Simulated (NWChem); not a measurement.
# diethyl ether (C4H10O); SMILES CCOCC

```xyz
15

C     -0.1236     2.3289    -0.1898
C     -0.2995     0.9404     0.3784
O      0.5758     0.0696    -0.2821
C      0.6058    -1.2406     0.2135
C     -0.5941    -2.0820    -0.1872
H      0.9134     2.6709    -0.0564
H     -0.3465     2.3339    -1.2671
H     -0.7959     3.0429     0.3086
H     -0.0879     0.9397     1.4691
H     -1.3542     0.6176     0.2636
H      0.7112    -1.2303     1.3188
H      1.5253    -1.6943    -0.1899
H     -0.4636    -3.1211     0.1523
H     -0.7081    -2.0887    -1.2820
H     -1.5315    -1.7071     0.2511
```
Atoms are numbered in this order, from 1.

Results from NWChem. Pople sets run with spherical d functions. Geometry: optimised at PBE0/def2-SVP. Total energies compare along this basis series because the functional is fixed.

| level | basis functions | energy (Ha) | highest occupied level (eV) | orbital gap (eV) | dipole (D) |
|---|---|---|---|---|---|
| B3LYP/STO-3G | 35 | -230.7261 | ? | ? | ? |
| B3LYP/3-21G | 65 | -232.3835 | -6.41 | 9.41 | 1.20 |
| B3LYP/6-31G* | 90 | -233.6566 | -6.73 | 9.24 | 1.08 |
| B3LYP/6-31+G* | 110 | -233.6668 | -7.05 | 7.35 | 1.27 |
| B3LYP/def2-SVP | 120 | -233.4893 | -6.89 | 8.45 | 1.12 |
| B3LYP/def2-SVPD | 183 | -233.5081 | -7.12 | 7.63 | 1.20 |
| B3LYP/def2-TZVP | 215 | -233.7574 | -7.07 | 8.05 | 1.12 |
| B3LYP/6-311++G** | 180 | -233.7333 | -7.09 | 6.88 | 1.26 |
| B3LYP/aug-cc-pVTZ | 460 | -233.7561 | -7.10 | 6.83 | 1.15 |

Question: Complete the blanks.

Answer: 
- B3LYP/STO-3G, highest occupied level (eV): -3.57
- B3LYP/STO-3G, orbital gap (eV): 11.78
- B3LYP/STO-3G, dipole (D): 1.00
